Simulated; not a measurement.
# GeO (SMILES [O]=[Ge]) at PBE0/cc-pVTZ

What is the electronic atomisation energy of GeO at PBE0/cc-pVTZ? 

The results are computed with an electronic-structure code.

34 further runs of the same task are left out: 34 set aside as unsound or not needed.

### 1 The molecule

GeO has 2 atoms, charge 0, and is taken as a singlet. SMILES: `[O]=[Ge]`. The shape is that of a PBE0-D4/def2-TZVP optimisation.

Bond lengths: O1–Ge2 1.623 Å.

### 2 The energy at PBE0/cc-pVTZ

File molecule.yaml:

```yaml
basis:
  gaussian:
    orbitals: cc-pVTZ
crystal:
  periodic: [false, false, false]
  atoms:
    - {symbol: O, position_ang: [-0.000000, -0.000000, -0.023040]}
    - {symbol: Ge, position_ang: [0.000000, 0.000000, 1.599530]}
hamiltonian:
  xc: pbe0
accuracy: high
output: {orbitals: {seedname: orbitals}}
```

Run with:

```sh
dft run molecule.yaml --threads 1 --pin off --max-ram 3480MiB --events-out events.jsonl --progress --plain --runs-dir runs
```

What it wrote:

```text
Warning: RAYON_NUM_THREADS=1 ignored (pool sized by the plan → 1); use --threads N
Functional definition: PBE0
  name "PBE0"
  parameter a = 0.25
  parameter kappa = 0.804
  parameter beta = 0.06672455060314922
  exchange = (1 - a)*pbe_x(kappa = kappa, mu = beta*pi^2/3) + a*exact_x
  correlation = pbe_c(beta = beta)
981 factors; integrals over basis functions are off by at most 4.4e-9 eV
mean field evaluation 1: about -58548.0488 eV, gradient 7.0e1 eV
mean field evaluation 2: about -58424.8818 eV, gradient 1.9e2 eV
mean field evaluation 4: about -58557.4979 eV, gradient 3.9e0 eV
mean field evaluation 8: about -58557.5753 eV, gradient 7.5e-1 eV
mean field evaluation 16: about -58557.5768 eV, gradient 8.0e-5 eV
mean field -58557.57676014 eV, -2151.9512541842 hartree, gradient 3.6e-9 eV, S^2 0.000000; 0 other end points of the search recorded, 0 dependent functions left out
reference -58557.57676190 eV, -2151.9512542488 hartree; 20, 20 occupied and 53, 53 virtual orbitals, 981 factors
Total energy: -58557.57676190 eV, -2151.9512542488 hartree
```

Wall time 2.8 s (1 thread of Arm Neoverse V2, shared host); peak memory 0.15 GiB.

### 3 The Ge atom at the same level

File molecule.yaml:

```yaml
crystal:
  periodic: [false, false, false]
  atoms:
    - {symbol: Ge, position_ang: [0.000000, 0.000000, 0.000000]}
basis:
  gaussian:
    orbitals: cc-pVTZ
magnetization:
  spin_polarized: true
  initial_magnetization: 2
hamiltonian:
  xc: {name: PBE0}
accuracy: high
```

Run the same way, it converges to -2076.69479 Eh (log not shown).

### 4 The O atom at the same level

File job.yaml:

```yaml
crystal:
  periodic: [false, false, false]
  atoms:
    - {symbol: O, position_ang: [0.000000, 0.000000, 0.000000]}
basis:
  gaussian:
    orbitals: cc-pVTZ
hamiltonian:
  xc: pbe0
accuracy: high
magnetization:
  spin_polarized: true
  initial_magnetization: 2
```

Run the same way, it converges to -75.01427 Eh (log not shown).

### 5 What came out

Level: PBE0/cc-pVTZ.

| quantity | value |
| --- | --- |
| molecule: total energy | -2151.95125 Eh |
| molecule: HOMO energy | -8.48 eV |
| molecule: LUMO energy | -2.00 eV |
| molecule: HOMO–LUMO gap | 6.47 eV |
| Ge atom: total energy | -2076.69479 Eh |
| Ge atom: ⟨S²⟩ | 2.003 |
| O atom: total energy | -75.01427 Eh |
| O atom: ⟨S²⟩ | 2.003 |
| electronic atomisation energy | 6.591 eV |

Taking the molecule apart into free atoms costs 6.59 eV (636 kJ/mol), before zero-point energy and without spin-orbit coupling.
